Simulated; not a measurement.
# Barium, beta-Sn type under r²SCAN: from relaxation to bulk modulus

Aim: take barium in the beta-Sn type structure, relax it, solve it on a dense k-mesh, switch on spin-orbit coupling, then scale the cell to 7 volumes from 88 to 112 % of the relaxed one and try a fit of the equation of state. The k-meshes are 8×8×6 for the relaxation; 14×14×10 for the dense run; 9×9×6 for spin-orbit coupling; 10×10×7 for the volumes.

Computed with an electronic-structure code (DFT r2SCAN, plane waves (500 eV) with PAW, scalar-relativistic; PBE-made PAW files, unless a step says otherwise).

### Step 1. Starting point

It takes space group I4_1/amd (No. 141, tetragonal). Conventional cell: a = 7.834 Å, b = 7.834 Å, c = 4.277 Å, α = 90.00°, β = 90.00°, γ = 90.00°. Around Ba (site symmetry -4m2) lie 6 Ba at 4.06 to 4.28 Å.

Structure file:

```cif
data_structure
_symmetry_space_group_name_H-M 'P 1'
_symmetry_Int_Tables_number 1
_cell_length_a 5.9379
_cell_length_b 5.9379
_cell_length_c 5.9379
_cell_angle_alpha 97.454
_cell_angle_beta 97.454
_cell_angle_gamma 137.779
_cell_volume 131.25
loop_
_atom_site_label
_atom_site_type_symbol
_atom_site_fract_x
_atom_site_fract_y
_atom_site_fract_z
_atom_site_occupancy
Ba1 Ba 0.00000 0.00000 0.00000 1
Ba2 Ba 0.75000 0.25000 0.50000 1
```

### Step 2. Relaxation of the cell

Contents of input.yaml:

```yaml
crystal:
  lattice:
    - [-3.9169578005, 3.9169578005, 2.1386589591]
    - [3.9169578005, -3.9169578005, 2.1386589591]
    - [3.9169578005, 3.9169578005, -2.1386589591]
  atoms:
    - { symbol: Ba, position: [0.0, 0.0, 0.0] }
    - { symbol: Ba, position: [0.75, 0.25, 0.5] }
hamiltonian:
  xc: r2scan
  pseudopotentials:
    kind: paw
    paw:
      Ba: "pseudopotentials/Ba.paw"
basis:
  ecutwfc: 500
  fft_grid_basis: typed
kpoints:
  mp_grid: { grid: [8, 8, 6], shift: [0, 0, 0] }
magnetization:
  spin_polarized: false
scf:
  occupations: { method: fermi_dirac, width: 0.1 }
relax:
  max_steps: 60
  f_tol: 0.01
  cell: {}
output:
  write_density: true
  write_potential: true
  elf: true
  volumetric_format: npy
```

On the command line:

```sh
> dft run input.yaml --threads 1 --pin off --max-ram 3584MiB --backend cpu --events-out ev --progress --plain --runs-dir out
```

The log of the run, cut to the lines that bear on the results:

```text
Warning: crystal.symmetry: narrowed to the stabiliser of the k-point mesh — unitary ops 16 → 4; excluded 12 operations that carry a point of the 8×8×6 mesh (shift [0, 0, 0]) off the mesh (the run samples exactly the mesh kpoints.mp_grid names, as under crystal.symmetry.detect: false, and [...]
Pseudopotentials: kind: paw
Pseudopotential: Ba, paw, valence charge 10, recommended cutoff 500 eV (meta_gga), <dir>
Functional definition: r2SCAN
[...]
Crystal: 2 atoms, lattice volume = 131.250 Å³
Basis set: ecut = 500 eV, 3347 PW (Γ), exchange–correlation on 180×180×180 points (64 copies of the dense FFT grid, shifted against one another)
Bands: 14, of which v1, the nominal top of the filled ones, is band 10 counted from 1 (9 counted from 0)
Symmetry: 4 space group operations
k-points: 114 of 384
[...]
SCF iter   1: F=—  HF=-11928.573682 eV  |F-HF|=—  |Δ(HF+E_count)|=         —  Δρ=3.91e-3  dr2=4.53e-2  dr2_τ=2.37e-3  ethr=1.77e-3  ⟨swp⟩=6.4  Hψ=10625  notcnv=0
[...]
relax step   1: F+E_penalty+E_count = -11928.66354779 eV  Δ(F+E_penalty+E_count) = +0.000e0 eV  max|allowed force component| = 1.096e-4 eV/Å  Δτ_max = 0.0000 Å  P = -0.591 GPa  Ω = 131.250 Å³  (7 SCF iters, dr2 threshold 1.00e-7 eV, accepted)
[...]
relax step   4: F+E_penalty+E_count = -11928.68566903 eV  Δ(F+E_penalty+E_count) = -1.534e-4 eV  max|allowed force component| = 3.487e-4 eV/Å  Δτ_max = 0.0002 Å  P = -0.004 GPa  Ω = 120.201 Å³  energy of the carried Pulay correction = +1.092e-4 eV  (5 SCF iters, dr2 threshold 9.93e-9 eV, accepted)
[...]
relax step   5: F+E_penalty+E_count = -11928.68556638 eV  Δ(F+E_penalty+E_count) = +1.026e-4 eV  max|allowed force component| = 3.496e-4 eV/Å  Δτ_max = 0.0000 Å  P = -0.005 GPa  Ω = 120.201 Å³  stress off target by 9.01e-3 GPa  SCF on the basis re-selected at this cell (its energy is not [...]
SCF converged after 4 iterations
Free energy (F): -11928.685566 eV
[...]
E sigma→0 (E₀):  -11928.652338 eV
Entropy (-TS):   -0.066457 eV (-33.228 meV/atom)
Fermi energy:    6.186448 eV
[...]
--- Forces (eV/Å), atoms counted from 1 ---
  atom   1  Ba     0.00034964    -0.00034964     0.00000000
  atom   2  Ba    -0.00034964     0.00034964     0.00000000
[...]
--- Stress (GPa, compression-positive) ---
       -0.002305       0.002653       0.000425
        0.002653      -0.002305       0.000425
        0.000425       0.000425      -0.008974
  P = ⅓ Tr σ = -0.0045 GPa (-0.045 kbar)
--- Band table (eV; the first three rows and the last of 114) ---
  k-point 0: bands = ["-23.8133", "-23.6831", "-8.8489", "-8.8484", "-8.3151", "-8.3059", "-8.2552", "-8.2550", "3.4939", "5.2744", "6.8001", "6.8811", "7.5122", "9.1646"]
[...]
--- Relaxed structure (4 steps of the walk, 4 accepted, 1 SCFs on fresh bases) ---
  F+E_penalty+E_count = -11928.68556638 eV   max|allowed force component| = 3.496e-4 eV/Å   (the final SCF, on the basis selected at the relaxed cell)
  cell:  # Å, volume = 120.2010 Å³
    - [-3.8096134740804546, 3.809100703540053, 2.0700002303533838]
    - [3.809100703540053, -3.8096134740804546, 2.0700002303533838]
    - [3.8111439456511524, 3.8111439456511524, -2.0709393705372587]
  atoms:
    - { symbol: Ba, position: [1.712575934200683e-5, -1.712575934200683e-5, 0.0] }
    - { symbol: Ba, position: [0.749982874240658, 0.25001712575934204, 0.5] }
```

Wall time 3.2 min (1 thread of Intel Xeon Platinum 8259CL at 2.50GHz (Skylake/Cascade Lake), shared host); peak memory 1.1 GiB.

Relaxation path:

```
step  energy change (meV/atom)  largest force (eV/Å)  pressure (GPa)  volume (Å³/atom)
   1                      0.00                0.0001           -0.59            65.625
   2                     -4.50                0.0001           -0.47            64.279
   3                    -10.98                0.0002            0.06            59.616
   4                    -11.06                0.0003            0.00            60.101
   5                    -11.01                0.0003            0.00            60.101
```

Steps that repeat a cell are solved on a basis chosen anew, so their changes of energy are no gain of the relaxation.

The cell of the run, before and after:

|  | before | after | change |
| --- | --- | --- | --- |
| a (Å) | 5.938 | 5.771 | -2.8 % |
| b (Å) | 5.938 | 5.771 | -2.8 % |
| c (Å) | 5.938 | 5.774 | -2.8 % |
| α (°) | 97.45 | 97.39 | -0.1 % |
| β (°) | 97.45 | 97.39 | -0.1 % |
| γ (°) | 137.78 | 137.96 | +0.1 % |
| volume (Å³/atom) | 65.625 | 60.101 | -8.4 % |
| shortest distance (Å) | 4.060 | 3.948 | -2.8 % |
| space group (spins left aside) | I4_1/amd | I4_1/amd | same |

### Step 3. Single point on a dense mesh

Contents of input.yaml:

```yaml
crystal:
  lattice:
    - [-3.8096134741, 3.8091007035, 2.0700002304]
    - [3.8091007035, -3.8096134741, 2.0700002304]
    - [3.8111439457, 3.8111439457, -2.0709393705]
  atoms:
    - { symbol: Ba, position: [1.71258e-05, 0.9999828742, 0.0] }
    - { symbol: Ba, position: [0.7499828742, 0.2500171258, 0.5] }
hamiltonian:
  xc: r2scan
  pseudopotentials:
    kind: paw
    paw:
      Ba: "pseudopotentials/Ba.paw"
basis:
  ecutwfc: 500
  fft_grid_basis: typed
kpoints:
  mp_grid: { grid: [14, 14, 10], shift: [0, 0, 0] }
magnetization:
  spin_polarized: false
scf:
  occupations: { method: fermi_dirac, width: 0.1 }
```

On the command line:

```sh
> dft run input.yaml --threads 1 --pin off --max-ram 3584MiB --backend cpu --events-out ev --progress --plain --runs-dir out
```

The log of the run, cut to the lines that bear on the results:

```text
[...]
[... 3 set-up lines as earlier in the session ...]
[...]
Crystal: 2 atoms, lattice volume = 120.201 Å³
Basis set: ecut = 500 eV, 3051 PW (Γ), exchange–correlation on 180×180×180 points (64 copies of the dense FFT grid, shifted against one another)
Bands: 14, of which v1, the nominal top of the filled ones, is band 10 counted from 1 (9 counted from 0)
[... 1 set-up line as earlier in the session ...]
Space group: C2/c (ITA 15), of the structure as read, at distance tolerance 4.9e-5 Å
k-points: 534 of 1960
[...]
SCF iter   1: F=—  HF=-11928.580826 eV  |F-HF|=—  |Δ(HF+E_count)|=         —  Δρ=4.10e-3  dr2=4.53e-2  dr2_τ=2.73e-3  ethr=1.77e-3  ⟨swp⟩=6.3  Hψ=49587  notcnv=0
[...]
SCF iter   7: F=-11928.685842 eV  HF=-11928.685842 eV  |F-HF|=9.20e-10  |Δ(HF+E_count)|=   5.36e-8  Δρ=2.47e-6  dr2=1.41e-8  dr2_τ=1.21e-10  ethr=5.00e-10  ⟨swp⟩=2.1  Hψ=15052  notcnv=0
[...]
SCF converged after 7 iterations
Free energy (F): -11928.685842 eV
[...]
E sigma→0 (E₀):  -11928.652526 eV
Entropy (-TS):   -0.066633 eV (-33.317 meV/atom)
Fermi energy:    6.184184 eV
[...]
```

Run time: 1.9 min. Hardware: 1 thread of Intel Xeon Platinum 8259CL at 2.50GHz (Skylake/Cascade Lake), shared host; peak memory 1.6 GiB.

### Step 4. With spin-orbit coupling

Changes to input.yaml since step 3:

```diff
@@ -11,3 +11,3 @@
   pseudopotentials:
-    kind: paw
+    kind: paw_fr
     paw:
@@ -18,5 +18,6 @@
 kpoints:
-  mp_grid: { grid: [14, 14, 10], shift: [0, 0, 0] }
+  mp_grid: { grid: [9, 9, 6], shift: [0, 0, 0] }
 magnetization:
-  spin_polarized: false
+  noncollinear: true
+  spin_orbit: true
 scf:
```

On the command line:

```sh
> dft run input.yaml --threads 1 --pin off --max-ram 3584MiB --backend cpu --events-out ev --progress --plain --runs-dir out
```

The log of the run, cut to the lines that bear on the results:

```text
[...]
Pseudopotentials: kind: paw_fr
Pseudopotential: Ba, paw_fr, valence charge 10, recommended cutoff 500 eV (meta_gga), <dir>
[... 1 set-up line as earlier in the session ...]
[...]
non-collinear run that drives no moment, with spin-orbit: no starting moment large enough to seed its density (crystal.atoms[].spin), no starting occupations that ask for one, no magnetisation constraint and no magnetic field, so the semilocal B_xc is pinned to zero
Crystal: 2 atoms, lattice volume = 120.201 Å³
Basis set: ecut = 500 eV, 3051 PW (Γ), exchange–correlation on 180×180×180 points (64 copies of the dense FFT grid, shifted against one another)
Bands: 28, of which v1, the nominal top of the filled ones, is band 20 counted from 1 (19 counted from 0)
Symmetry: 4 space group operations + 4 with time reversal
Magnetic group: BNS 15.86 (UNI 93), of the structure as read, at distance tolerance 4.9e-5 Å
[...]
spin=Noncollinear: Kerker preconditioning applied to the charge; magnetization (m_x, m_y, m_z) channels mix plain (no charge-response kernel on spin).
[...]
SCF iter   7: F=-11901.847044 eV  HF=-11901.847044 eV  |F-HF|=8.02e-8  |Δ(HF+E_count)|=   1.12e-6  Δρ=5.69e-6  dr2=3.60e-8  dr2_τ=2.49e-10  dr2_m=0.00e0 (ungated)  ethr=5.00e-10  |M|=0.00e0 ∫|m|=0.00e0 μB  |m|>n=0.0e0 m-floor=0.0e0 τ_xc=0.0e0  ⟨swp⟩=3.5  Hψ=4606  notcnv=0
[...]
SCF converged after 7 iterations
Magnetization: |M| = 0.0000 μB,  M = (+0.0000, +0.0000, +0.0000) μB
Absolute magnetization: 0.0000 μB (∫|m|)
  site 0: m = (+0.0000, +0.0000, +0.0000) μB, |m| = 0.0000 μB  (R = 1.63 Å)
  site 1: m = (+0.0000, +0.0000, +0.0000) μB, |m| = 0.0000 μB  (R = 1.63 Å)
Free energy (F): -11901.847044 eV
[...]
E sigma→0 (E₀):  -11901.814403 eV
Entropy (-TS):   -0.065282 eV (-32.641 meV/atom)
Fermi energy:    6.181040 eV
[...]
```

Wall time 2.9 min (1 thread of Intel Xeon Platinum 8259CL at 2.50GHz (Skylake/Cascade Lake), shared host); peak memory 1.6 GiB.

With and without spin-orbit coupling:

|  | scalar-relativistic | with spin-orbit coupling |
| --- | --- | --- |
| k-mesh | 14×14×10 | 9×9×6 |
| gap on the mesh | none (levels filled in part) | none (levels filled in part) |

The meshes differ, so small differences between the columns need not come from spin-orbit coupling.

### Step 5. Equation of state: 88 %

Contents of input.yaml:

```yaml
crystal:
  lattice:
    - [-3.6506915295, 3.6502001497, 1.9836480416]
    - [3.6502001497, -3.6506915295, 1.9836480416]
    - [3.6521581559, 3.6521581559, -1.9845480046]
  atoms:
    - { symbol: Ba, position: [1.71258e-05, 0.9999828742, 0.0] }
    - { symbol: Ba, position: [0.7499828742, 0.2500171258, 0.5] }
hamiltonian:
  xc: r2scan
  pseudopotentials:
    kind: paw
    paw:
      Ba: "pseudopotentials/Ba.paw"
basis:
  ecutwfc: 500
  fft_grid_basis: typed
kpoints:
  mp_grid: { grid: [10, 10, 7], shift: [0, 0, 0] }
magnetization:
  spin_polarized: false
scf:
  occupations: { method: fermi_dirac, width: 0.1 }
  lower_state_search: "off"
output:
  stress: true
  write_density: true
  write_potential: true
  elf: true
  volumetric_format: npy
```

On the command line:

```sh
> dft run input.yaml --threads 1 --pin off --max-ram 3584MiB --backend cpu --events-out ev --progress --plain --runs-dir out
```

The log of the run, cut to the lines that bear on the results:

```text
[...]
[... 3 set-up lines as earlier in the session ...]
[...]
Crystal: 2 atoms, lattice volume = 105.777 Å³
Basis set: ecut = 500 eV, 2691 PW (Γ), exchange–correlation on 180×180×180 points (64 copies of the dense FFT grid, shifted against one another)
Bands: 14, of which v1, the nominal top of the filled ones, is band 10 counted from 1 (9 counted from 0)
[... 1 set-up line as earlier in the session ...]
Space group: C2/c (ITA 15), of the structure as read, at distance tolerance 4.7e-5 Å
k-points: 196 of 700
[...]
SCF iter   1: F=-11928.619158 eV  HF=-11928.507399 eV  |F-HF|=1.12e-1  |Δ(HF+E_count)|=         —  Δρ=4.41e-3  dr2=4.23e-2  dr2_τ=3.50e-3  ethr=1.77e-3  ⟨swp⟩=6.3  Hψ=18819  notcnv=0
[...]
SCF iter   7: F=-11928.636145 eV  HF=-11928.636145 eV  |F-HF|=2.33e-9  |Δ(HF+E_count)|=   6.57e-8  Δρ=3.65e-6  dr2=2.75e-8  dr2_τ=2.08e-10  ethr=5.00e-10  ⟨swp⟩=10.8  Hψ=24172  notcnv=0
[...]
SCF converged after 7 iterations
Free energy (F): -11928.636145 eV
[...]
E sigma→0 (E₀):  -11928.607245 eV
Entropy (-TS):   -0.057800 eV (-28.900 meV/atom)
Fermi energy:    7.269508 eV
[...]
--- Stress (GPa, compression-positive) ---
        1.209705      -0.000599       0.000534
       -0.000599       1.209705       0.000534
        0.000534       0.000534       1.231281
  P = ⅓ Tr σ = 1.2169 GPa (12.169 kbar)
--- Band table (eV; the first three rows and the last of 196) ---
  k-point 0: bands = ["-22.5948", "-22.3817", "-7.7397", "-7.7389", "-6.9776", "-6.9645", "-6.8975", "-6.8974", "4.5683", "6.0848", "7.8916", "7.9147", "8.6052", "10.4164"]
[...]
```

It took 85 s on 1 thread of Intel Xeon Platinum 8259CL at 2.50GHz (Skylake/Cascade Lake), shared host; peak memory 1.2 GiB.

The maps below are laid out on this run's own conventional cell (a, b, c = 7.302, 7.302, 3.967 Å).

Density in a lattice plane of the grid's cell (edges 7.30 and 3.97 Å, at 0.000 of the third edge), which holds Ba.

Ten even steps from ' ' (0.04 e/Å³) to '@' (1.40 e/Å³):
```
**%%@@++..      ..==%%@@@@@@%%==..      ..++@@%%
%%%%++::        ::**@@++::++@@**::        ::++%%
::::..          ..**@@++::++@@**..          ..::
                ..--%%@@@@@@%%--..              
                  ..::==++==::..                
                                                
::::..                                      ..::
%%##++::                                  ::++##
**%%@@++..                              ..++@@%%
..==@@**::        ..::==++==::..        ::**@@==
```
Columns run along the first of these edges and rows up along the second, over one cell in 24 and 10 even steps from the bottom left corner. Atoms in the plane (fractional): Ba at (1.00, 0.00), Ba at (0.50, 0.75).

ELF in the same plane.

Ten even steps from ' ' (0.00) to '@' (0.88):
```
..++@@@@**..  ..++@@@@@@##@@@@@@++..  ..**@@@@++
@@@@@@##--    ..##@@%%::  ::%%@@##..    --##@@@@
####++::..    ..**@@%%..  ..%%@@**..    ..::++##
..    ..........==%%@@%%##%%@@%%==..........    
      ..----::....==%%@@@@@@%%==....::----..    
..    ..::--==::......------......::==--::..    
##**==::....--==::..          ..::==--....::==**
@@@@@@##::....::::..          ..::::....::##@@@@
..++@@@@++..  ......::------::......  ..++@@@@++
  ..%%@@##..    ..++%%@@@@@@%%++..    ..##@@%%..
```
Columns run along the first of these edges and rows up along the second, over one cell in 24 and 10 even steps from the bottom left corner. Atoms in the plane (fractional): Ba at (1.00, 0.00), Ba at (0.50, 0.75).

Both are smooth fields of the valence electrons: close to the nuclei they are not physical.

Outside the cores ELF peaks at 0.72 between the atoms, 2.7 Å from Ba.

### Step 6. Equation of state: 92 %

Changes to input.yaml since step 5:

```diff
@@ -2,5 +2,5 @@
   lattice:
-    - [-3.6506915295, 3.6502001497, 1.9836480416]
-    - [3.6502001497, -3.6506915295, 1.9836480416]
-    - [3.6521581559, 3.6521581559, -1.9845480046]
+    - [-3.7051874971, 3.7046887822, 2.0132590943]
+    - [3.7046887822, -3.7051874971, 2.0132590943]
+    - [3.7066760167, 3.7066760167, -2.0141724916]
   atoms:
@@ -26,5 +26 @@
   stress: true
-  write_density: true
-  write_potential: true
-  elf: true
-  volumetric_format: npy
```

On the command line:

```sh
> dft run input.yaml --threads 1 --pin off --max-ram 3584MiB --backend cpu --events-out ev --progress --plain --runs-dir out
```

The log of the run, cut to the lines that bear on the results:

```text
[...]
[... 3 set-up lines as earlier in the session ...]
[...]
Crystal: 2 atoms, lattice volume = 110.585 Å³
Basis set: ecut = 500 eV, 2795 PW (Γ), exchange–correlation on 180×180×180 points (64 copies of the dense FFT grid, shifted against one another)
Bands: 14, of which v1, the nominal top of the filled ones, is band 10 counted from 1 (9 counted from 0)
[... 1 set-up line as earlier in the session ...]
Space group: C2/c (ITA 15), of the structure as read, at distance tolerance 4.8e-5 Å
k-points: 196 of 700
[...]
SCF iter   1: F=-11928.647963 eV  HF=-11928.544646 eV  |F-HF|=1.03e-1  |Δ(HF+E_count)|=         —  Δρ=4.33e-3  dr2=4.41e-2  dr2_τ=3.20e-3  ethr=1.77e-3  ⟨swp⟩=6.3  Hψ=18888  notcnv=0
[...]
SCF iter   7: F=-11928.665163 eV  HF=-11928.665163 eV  |F-HF|=1.72e-9  |Δ(HF+E_count)|=   5.79e-8  Δρ=3.17e-6  dr2=2.17e-8  dr2_τ=1.76e-10  ethr=5.00e-10  ⟨swp⟩=4.2  Hψ=9711  notcnv=0
[...]
SCF converged after 7 iterations
Free energy (F): -11928.665163 eV
[...]
E sigma→0 (E₀):  -11928.635080 eV
Entropy (-TS):   -0.060165 eV (-30.082 meV/atom)
Fermi energy:    6.875459 eV
[...]
--- Stress (GPa, compression-positive) ---
        0.729337      -0.000024       0.000794
       -0.000024       0.729337       0.000794
        0.000794       0.000794       0.738114
  P = ⅓ Tr σ = 0.7323 GPa (7.323 kbar)
```

Run time: 73 s. Hardware: 1 thread of Intel Xeon Platinum 8259CL at 2.50GHz (Skylake/Cascade Lake), shared host; peak memory 1.1 GiB.

### Step 7. Equation of state: 96 %

Changes to input.yaml since step 6:

```diff
@@ -2,5 +2,5 @@
   lattice:
-    - [-3.7051874971, 3.7046887822, 2.0132590943]
-    - [3.7046887822, -3.7051874971, 2.0132590943]
-    - [3.7066760167, 3.7066760167, -2.0141724916]
+    - [-3.7581258993, 3.757620059, 2.0420238248]
+    - [3.757620059, -3.7581258993, 2.0420238248]
+    - [3.7596356863, 3.7596356863, -2.0429502723]
   atoms:
@@ -26 +26,5 @@
   stress: true
+  write_density: true
+  write_potential: true
+  elf: true
+  volumetric_format: npy
```

On the command line:

```sh
> dft run input.yaml --threads 1 --pin off --max-ram 3584MiB --backend cpu --events-out ev --progress --plain --runs-dir out
```

The log of the run, cut to the lines that bear on the results:

```text
[...]
[... 3 set-up lines as earlier in the session ...]
[...]
Crystal: 2 atoms, lattice volume = 115.393 Å³
Basis set: ecut = 500 eV, 2947 PW (Γ), exchange–correlation on 180×180×180 points (64 copies of the dense FFT grid, shifted against one another)
Bands: 14, of which v1, the nominal top of the filled ones, is band 10 counted from 1 (9 counted from 0)
[... 2 set-up lines as earlier in the session ...]
k-points: 196 of 700
[...]
SCF iter   1: F=-11928.663819 eV  HF=-11928.568300 eV  |F-HF|=9.55e-2  |Δ(HF+E_count)|=         —  Δρ=4.22e-3  dr2=4.51e-2  dr2_τ=2.95e-3  ethr=1.77e-3  ⟨swp⟩=6.3  Hψ=18920  notcnv=0
[...]
SCF iter   7: F=-11928.680912 eV  HF=-11928.680912 eV  |F-HF|=1.35e-9  |Δ(HF+E_count)|=   5.44e-8  Δρ=2.80e-6  dr2=1.76e-8  dr2_τ=1.45e-10  ethr=5.00e-10  ⟨swp⟩=10.8  Hψ=23245  notcnv=0
[...]
SCF converged after 7 iterations
Free energy (F): -11928.680912 eV
[...]
E sigma→0 (E₀):  -11928.649252 eV
Entropy (-TS):   -0.063320 eV (-31.660 meV/atom)
Fermi energy:    6.514799 eV
[...]
--- Stress (GPa, compression-positive) ---
        0.329012       0.000517       0.001016
        0.000517       0.329012       0.001016
        0.001016       0.001016       0.331037
  P = ⅓ Tr σ = 0.3297 GPa (3.297 kbar)
--- Band table (eV; the first three rows and the last of 196) ---
  k-point 0: bands = ["-23.4336", "-23.2808", "-8.5021", "-8.5014", "-7.9034", "-7.8931", "-7.8367", "-7.8367", "3.8183", "5.5244", "7.1358", "7.1997", "7.8490", "9.5521"]
[...]
```

Wall time 78 s (1 thread of Intel Xeon Platinum 8259CL at 2.50GHz (Skylake/Cascade Lake), shared host); peak memory 1.1 GiB.

[end of part 1 of 2]
